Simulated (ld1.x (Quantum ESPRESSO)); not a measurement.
# Pseudopotential generation for fluorine: TM, PBE

Do these settings give a usable potential? It is generated, then checked for transferability, scattering, ghosts and hardness.

Program: ld1.x (Quantum ESPRESSO) 7.5. Reference atom: PBE, scalar-relativistic, spherical and spin-unpolarised. All values are calculated.

**1. Starting point**

Typed settings, in words:

* element: fluorine (F, Z = 9)
* type: norm-conserving Troullier–Martins (Kleinman–Bylander form)
* frozen core: [He]
* valence charge: 7
* reference configuration: 2s2 2p5
* partial waves: 2s (bound): rc 0.70 bohr; 2p (bound): rc 1.35 bohr; 3d channel at 0.05 Ry: rc 1.15 bohr
* local potential: the d channel
* core correction: Bessel-smoothed model core inside 0.60 bohr

The nodes and maxima of the atom's own shells, from an earlier all-electron run, set the scale for the radii.

All-electron outer shells of the reference configuration (PBE, scalar-relativistic, ld1.x):

| shell | level (eV) | outermost node (bohr) | outermost maximum (bohr) |
| --- | --- | --- | --- |
| 1s | -663.37 | – | 0.11 |
| 2s | -29.90 | 0.24 | 0.76 |
| 2p | -11.11 | – | 0.71 |

**2. Generation**

The input, F.in:

```
 &input
   title='F', zed=9., rel=1, dft='PBE', iswitch=3,
   config='[He] 2s2 2p5 3d-2',
   nld=3, rlderiv=1.50, eminld=-4.0, emaxld=5.0, deld=0.02
 /
 &inputp
   pseudotype=2, tm=.true., lloc=2,
   nlcc=.true., new_core_ps=.true., rcore=0.60,
   file_pseudopw='F.UPF', file_wfcaegen='ae.wfc', file_wfcncgen='nc.wfc', file_beta='beta', file_chi='chi'
 /
3
2S  1  0   2.00   0.00  0.70  0.70  0.0
2P  2  1   5.00   0.00  1.35  1.35  0.0
3D  3  2  -2.00   0.05  1.15  1.15  0.0
 &test
   configts(1)='2s2 2p5'
 /
```

Command:

```sh
$ ld1.x < F.in > F.out
```

Output in F.out (without the banner and most projector matrices):

```text
     Program LD1 v.7.5
     --------------------------- All-electron run ----------------------------

     F
     scalar relativistic calculation

     atomic number is  9.00
     dft =PBE   lsd =0 sic =0 latt =0  beta=0.20 tr2=1.0E-14
     Exchange-correlation= PBE
                           (   1   4   3   4   0   0   0)
     mesh =1105 r(mesh) =  99.76081 a.u. xmin = -7.00 dx = 0.01250
     1 Ry =  13.60569312 eV, c = 137.03599908

     n l     nl                  e(Ry)          e(Ha)          e(eV)
     1 0     1S 1( 2.00)       -48.7570       -24.3785      -663.3734
     2 0     2S 1( 2.00)        -2.1976        -1.0988       -29.8996
     2 1     2P 1( 5.00)        -0.8167        -0.4083       -11.1117

     final scf error:  6.3E-15 reached in  26 iterations

     Etot =    -199.489330 Ry,     -99.744665 Ha,   -2714.190600 eV

     Ekin =     199.322998 Ry,      99.661499 Ha,    2711.927538 eV
     Encl =    -477.724055 Ry,    -238.862027 Ha,   -6499.766885 eV
     Eh   =      99.339620 Ry,      49.669810 Ha,    1351.584389 eV
     Exc  =     -20.427893 Ry,     -10.213946 Ha,    -277.935642 eV

     normalization and overlap integrals

     s(1S/1S) =  1.000000  <r> =   0.1763  <r2> =    0.0420  r(max) =   0.1139
     s(2S/2S) =  1.000000  <r> =   1.0034  <r2> =    1.2282  r(max) =   0.7617
     s(2P/2P) =  1.000000  <r> =   1.1050  <r2> =    1.6384  r(max) =   0.7066

     ------------------------ End of All-electron run ------------------------

     --------------------- Generating NC pseudopotential ---------------------

      Generating local pot.: lloc=2, matching radius rcloc =   1.1500

      Computing core charge for nlcc:

       r > 0.60 : true rho core
      Core charge pseudized with two Bessel functions
      Integrated core pseudo-charge :   0.23

      Wfc   2S  rcut= 0.707  Using Troullier-Martins method

      Wfc   2P  rcut= 1.354  Using Troullier-Martins method

     ------------------- End of pseudopotential generation -------------------

     [... the all-electron block is printed once more ...]


     Computing logarithmic derivative in   1.50538
     Computing logarithmic derivative in   1.50538
     Computing the partial wave expansion
     R is outside the sphere for l=    0 j= 0.00
     R is outside the sphere for l=    1 j= 0.00
       no projector for channel:   2

     ---------------------- Testing the pseudopotential ----------------------

     F
     scalar relativistic calculation

     atomic number is  9.00   valence charge is  7.00
     dft =PBE   lsd =0 sic =0 latt =0  beta=0.20 tr2=1.0E-14
     mesh =1105 r(mesh) =  99.76081 xmin = -7.00 dx = 0.01250

     n l     nl             e AE (Ry)        e PS (Ry)    De AE-PS (Ry)
     1 0     2S   1( 2.00)       -2.19758       -2.19765        0.00007
     2 1     2P   1( 5.00)       -0.81670       -0.81670        0.00001

     eps = 7.4E-16  iter =  6

     Etot =    -199.489330 Ry,     -99.744665 Ha,   -2714.190600 eV
     Etotps =   -48.117832 Ry,     -24.058916 Ha,    -654.676462 eV

     Ekin =      33.034541 Ry,      16.517270 Ha,     449.457826 eV
     Encl =    -111.948461 Ry,     -55.974230 Ha,   -1523.136401 eV
     Ehrt =      41.878392 Ry,      20.939196 Ha,     569.784553 eV
     Ecxc =      -9.464960 Ry,      -4.732480 Ha,    -128.777340 eV
     (Ecc =      -0.336323 Ry,      -0.168161 Ha,      -4.575907 eV)
     Epseu=      -1.617345 Ry,      -0.808673 Ha,     -22.005100 eV

     ---------------------- End of pseudopotential test ----------------------
```

It took 0.84 s on 1 thread of Neoverse-V1, shared host. (Generation and the later configuration tests together.)

All-electron and pseudo partial waves u(r) = r·R(r), from the program's wave files:

```tsv
r (bohr)	2s AE	2s PS	2p AE	2p PS
0.068	-0.4328	0.0767	0.0734	0.0269
0.135	-0.3911	0.1579	0.2193	0.1030
0.202	-0.1673	0.2503	0.3784	0.2192
0.270	0.1083	0.3602	0.5261	0.3642
0.338	0.3687	0.4880	0.6491	0.5191
0.405	0.5848	0.6257	0.7443	0.6645
0.473	0.7560	0.7631	0.8157	0.7902
0.540	0.8780	0.8776	0.8634	0.8828
0.608	0.9600	0.9598	0.8923	0.9418
0.675	1.0061	1.0061	0.9047	0.9671
0.742	1.0246	1.0246	0.9046	0.9660
0.810	1.0214	1.0214	0.8944	0.9455
0.878	1.0016	1.0016	0.8766	0.9134
0.945	0.9703	0.9703	0.8536	0.8767
1.013	0.9302	0.9302	0.8262	0.8384
1.080	0.8852	0.8852	0.7967	0.8018
1.148	0.8363	0.8363	0.7649	0.7665
1.215	0.7866	0.7866	0.7328	0.7331
1.283	0.7359	0.7359	0.6998	0.6998
1.350	0.6865	0.6865	0.6674	0.6674
1.418	0.6378	0.6378	0.6350	0.6350
1.485	0.5916	0.5916	0.6037	0.6037
1.553	0.5468	0.5468	0.5729	0.5729
1.620	0.5051	0.5051	0.5435	0.5435
1.688	0.4651	0.4651	0.5148	0.5148
1.755	0.4282	0.4282	0.4876	0.4876
```

**3. Transferability test**

The input, F.test.in:

```
 &input
   title='F', zed=9., rel=1, dft='PBE', iswitch=2,
   config='[He] 2s2 2p5 3d-2'
 /
 &test
   file_pseudo='F.UPF', nconf=8,
   configts(1)='2s2 2p5',
   configts(2)='2s2 2p4',
   configts(3)='2s2 2p3',
   configts(4)='2s2 2p2',
   configts(5)='2s1 2p6',
   configts(6)='2s2 2p1',
   configts(7)='2s1 2p5',
   configts(8)='2s2 2p4.5'
 /
```

Command:

```sh
$ ld1.x < F.test.in > F.test.out
```

F.test.out, the pseudopotential blocks:

```text
     ---------------------- Testing the pseudopotential ----------------------

     F
     scalar relativistic calculation

     atomic number is  9.00   valence charge is  7.00
     dft =PBE   lsd =0 sic =0 latt =0  beta=0.20 tr2=1.0E-14
     mesh =1105 r(mesh) =  99.76081 xmin = -7.00 dx = 0.01250

     n l     nl             e AE (Ry)        e PS (Ry)    De AE-PS (Ry)
     1 0     2S   1( 2.00)       -2.19758       -2.19765        0.00007
     2 1     2P   1( 5.00)       -0.81670       -0.81670        0.00001

     eps = 3.3E-15  iter =  4

     Etot =    -199.489330 Ry,     -99.744665 Ha,   -2714.190600 eV
     Etotps =   -48.117833 Ry,     -24.058916 Ha,    -654.676463 eV

     Ekin =      33.034541 Ry,      16.517270 Ha,     449.457823 eV
     Encl =    -111.948460 Ry,     -55.974230 Ha,   -1523.136398 eV
     Ehrt =      41.878392 Ry,      20.939196 Ha,     569.784552 eV
     Ecxc =      -9.464960 Ry,      -4.732480 Ha,    -128.777340 eV
     (Ecc =      -0.336323 Ry,      -0.168161 Ha,      -4.575907 eV)
     Epseu=      -1.617345 Ry,      -0.808673 Ha,     -22.005100 eV

     ---------------------- End of pseudopotential test ----------------------

     ---------------------- Testing the pseudopotential ----------------------

     F
     [...]
     n l     nl             e AE (Ry)        e PS (Ry)    De AE-PS (Ry)
     1 0     2S   1( 2.00)       -3.48292       -3.48546        0.00254
     2 1     2P   1( 4.00)       -2.08065       -2.07740       -0.00325

     eps = 5.0E-16  iter =  9

     Etot =    -198.064175 Ry,     -99.032088 Ha,   -2694.800384 eV
     Etotps =   -46.693603 Ry,     -23.346802 Ha,    -635.298833 eV
     dEtot_ae =       1.425155 Ry
     dEtot_ps =       1.424229 Ry,   Delta E=       0.000925 Ry

     [...]
     ---------------------- End of pseudopotential test ----------------------

     ---------------------- Testing the pseudopotential ----------------------

     F
     [...]
     n l     nl             e AE (Ry)        e PS (Ry)    De AE-PS (Ry)
     1 0     2S   1( 2.00)       -4.99731       -4.99822        0.00091
     2 1     2P   1( 3.00)       -3.60167       -3.58267       -0.01900  !

     eps = 4.0E-15  iter =  7

     Etot =    -195.242940 Ry,     -97.621470 Ha,   -2656.415526 eV
     Etotps =   -43.881833 Ry,     -21.940917 Ha,    -597.042756 eV
     dEtot_ae =       4.246390 Ry
     dEtot_ps =       4.235999 Ry,   Delta E=       0.010390 Ry

     [...]
     ---------------------- End of pseudopotential test ----------------------

     ---------------------- Testing the pseudopotential ----------------------

     F
     [...]
     n l     nl             e AE (Ry)        e PS (Ry)    De AE-PS (Ry)
     1 0     2S   1( 2.00)       -6.70364       -6.69128       -0.01236  !
     2 1     2P   1( 2.00)       -5.34782       -5.28784       -0.05998  !

     eps = 2.5E-15  iter =  7

     Etot =    -190.786158 Ry,     -95.393079 Ha,   -2595.777923 eV
     Etotps =   -39.461640 Ry,     -19.730820 Ha,    -536.902962 eV
     dEtot_ae =       8.703171 Ry
     dEtot_ps =       8.656193 Ry,   Delta E=       0.046979 Ry

     [...]
     ---------------------- End of pseudopotential test ----------------------

     ---------------------- Testing the pseudopotential ----------------------

     F
     [...]
     n l     nl             e AE (Ry)        e PS (Ry)    De AE-PS (Ry)
     1 0     2S   1( 1.00)       -2.23280       -2.23330        0.00049
     2 1     2P   1( 6.00)       -0.84819       -0.85076        0.00257

     eps = 4.1E-16  iter =  9

     Etot =    -198.106554 Ry,     -99.053277 Ha,   -2695.376983 eV
     Etotps =   -46.736067 Ry,     -23.368033 Ha,    -635.876584 eV
     dEtot_ae =       1.382775 Ry
     dEtot_ps =       1.381766 Ry,   Delta E=       0.001010 Ry

     [...]
     ---------------------- End of pseudopotential test ----------------------

     ---------------------- Testing the pseudopotential ----------------------

     F
     [...]
     n l     nl             e AE (Ry)        e PS (Ry)    De AE-PS (Ry)
     1 0     2S   1( 2.00)       -8.57765       -8.53041       -0.04724  !
     2 1     2P   1( 1.00)       -7.29740       -7.15510       -0.14230  !

     eps = 2.6E-15  iter =  7

     Etot =    -184.479831 Ry,     -92.239915 Ha,   -2509.975963 eV
     Etotps =   -33.251992 Ry,     -16.625996 Ha,    -452.416399 eV
     dEtot_ae =      15.009499 Ry
     dEtot_ps =      14.865841 Ry,   Delta E=       0.143658 Ry

     [...]
     ---------------------- End of pseudopotential test ----------------------

     ---------------------- Testing the pseudopotential ----------------------

     F
     [...]
     n l     nl             e AE (Ry)        e PS (Ry)    De AE-PS (Ry)
     1 0     2S   1( 1.00)       -3.49542       -3.50293        0.00750  !
     2 1     2P   1( 5.00)       -2.08974       -2.09479        0.00506  !

     eps = 3.3E-15  iter = 16

     Etot =    -196.660171 Ry,     -98.330085 Ha,   -2675.697932 eV
     Etotps =   -45.285503 Ry,     -22.642752 Ha,    -616.140659 eV
     dEtot_ae =       2.829159 Ry
     dEtot_ps =       2.832329 Ry,   Delta E=      -0.003170 Ry

     [...]
     ---------------------- End of pseudopotential test ----------------------

     ---------------------- Testing the pseudopotential ----------------------

     F
     [...]
     n l     nl             e AE (Ry)        e PS (Ry)    De AE-PS (Ry)
     1 0     2S   1( 2.00)       -2.80814       -2.80957        0.00143
     2 1     2P   1( 4.50)       -1.41356       -1.41284       -0.00072

     eps = 3.5E-15  iter =  9

     Etot =    -198.934914 Ry,     -99.467457 Ha,   -2706.647396 eV
     Etotps =   -47.563501 Ry,     -23.781751 Ha,    -647.134404 eV
     dEtot_ae =       0.554415 Ry
     dEtot_ps =       0.554331 Ry,   Delta E=       0.000084 Ry

     [...]
     ---------------------- End of pseudopotential test ----------------------
```

Energies count from the reference configuration 2s2 2p5; the error is all-electron less pseudo.

| valence configuration | charge | ΔE all-electron (eV) | error AE − PS (meV) |
| --- | --- | --- | --- |
| 2s2 2p4 | +1 | 19.390 | +13 |
| 2s2 2p3 | +2 | 57.775 | +141 |
| 2s2 2p2 | +3 | 118.413 | +639 |
| 2s1 2p6 | 0 | 18.814 | +14 |
| 2s2 2p1 | +4 | 204.215 | +1955 |
| 2s1 2p5 | +1 | 38.493 | -43 |
| 2s2 2p4.5 | +0.5 | 7.543 | +1.1 |

**4. Does it scatter like the atom?**

Taken from the files of the generation run. The phase is arctan(r·u′/u) with u = r·R, unwrapped, with energies in Ry. A pole is an energy at which the radial function vanishes at the test radius. The pseudo phase is shifted by a multiple of π to meet the all-electron one at the reference energy. Levels narrower than the energy grid can be missing from the poles. The last column is the largest difference on the grid between −1 and +1 Ry.

| channel | radius (bohr) | reference (Ry) | poles AE | poles PS | window around the reference with phases within 0.05 rad (Ry) | largest difference near zero (rad) |
| --- | --- | --- | --- | --- | --- | --- |
| s | 1.50 | -2.20 | -0.86 | -0.86 | the whole range | 0.001 |
| p | 1.50 | -0.82 | 0.46 | 0.47 | below 4.4 | 0.003 |
| d | 1.50 | 0.05 | none | none | the whole range | 0.000 |

Phases (rad) along the scan:

```tsv
E (Ry)	p AE	p PS	s AE	s PS
-4.00	1.191	1.192	0.978	0.977
-3.52	1.151	1.153	0.781	0.780
-3.04	1.095	1.096	0.324	0.323
-2.56	1.006	1.008	-0.553	-0.553
-2.08	0.847	0.849	-1.146	-1.147
-1.60	0.494	0.497	-1.397	-1.397
-1.12	-0.316	-0.315	-1.525	-1.525
-0.64	-1.068	-1.068	-1.603	-1.604
-0.16	-1.387	-1.385	-1.660	-1.660
0.32	-1.539	-1.537	-1.705	-1.706
0.80	-1.632	-1.628	-1.744	-1.745
1.28	-1.699	-1.694	-1.780	-1.782
1.76	-1.754	-1.747	-1.817	-1.820
2.24	-1.805	-1.796	-1.856	-1.859
2.72	-1.857	-1.844	-1.899	-1.904
3.20	-1.914	-1.895	-1.950	-1.956
3.68	-1.981	-1.954	-2.011	-2.021
4.16	-2.066	-2.026	-2.089	-2.104
4.64	-2.180	-2.117	-2.192	-2.217
```

**5. Plane-wave convergence, by spherical Bessel functions**

A separate test, outside the generator: the pseudo-atom's Hamiltonian at the reference potential is diagonalised in spherical Bessel functions j_l(qr) that vanish at 20 bohr, with q² up to the cutoff.

All-electron valence levels (Ry): 2s -2.1976, 2p -0.8167. The lowest levels of each channel (Ry) by cutoff; the last column sums, over occupied levels, occupation times the distance from the level at 400 Ry. A positive value at high cutoff is not a bound level.

```tsv
cutoff (Ry)	s #1	p #1	d #1	f #1	Σ f·Δε (mRy)
8	-1.9060	-0.0123	0.0806	0.1213	4604.9
15	-1.9846	-0.1475	0.0806	0.1213	3771.8
25	-1.9966	-0.3902	0.0806	0.1213	2534.2
40	-2.0757	-0.6683	0.0806	0.1213	985.6
55	-2.1395	-0.7869	0.0806	0.1213	265.0
80	-2.1828	-0.8160	0.0806	0.1213	33.1
110	-2.1929	-0.8164	0.0806	0.1213	10.9
120	-2.1931	-0.8165	0.0806	0.1213	9.9
160	-2.1938	-0.8167	0.0806	0.1213	7.5
230	-2.1969	-0.8167	0.0806	0.1213	1.3
260	-2.1973	-0.8167	0.0806	0.1213	0.4
350	-2.1975	-0.8167	0.0806	0.1213	0.1
400	-2.1976	-0.8167	0.0806	0.1213	0.0
```

The sum stays within 10 mRy from 120 Ry and within 1 mRy from 260 Ry. The sum leaves out empty levels, which can need more. Ghost test: no level below the all-electron spectrum of its channel (s, p, d, f tested).

**6. Summary of results**

| quantity | value |
| --- | --- |
| cutoffs for 10 and 1 mRy, occupied levels | 120 Ry and 260 Ry |
| bound ghosts | none found |
| largest test error (AE − PS) | +1955 meV, for 2s2 2p1 |
| largest phase difference near zero energy, channels read | 0.003 rad |

In words: By total energies transferability is poor: the largest error is 1955 meV on 204.2 eV, for 2s2 2p1. That test lies far up in energy; among those under 40 eV, nearer to bonding, the largest error is 43 meV. It counts as hard, with 120 Ry needed at the looser tolerance. The slowest occupied level is 2s: taken alone it needs 230 Ry to come within 1 mRy, against 80 Ry for 2p. It is free of bound ghosts as far as tested. Near zero energy the phases of the channels with partial waves agree within 0.003 rad. All of this concerns the isolated atom, not yet a solid.
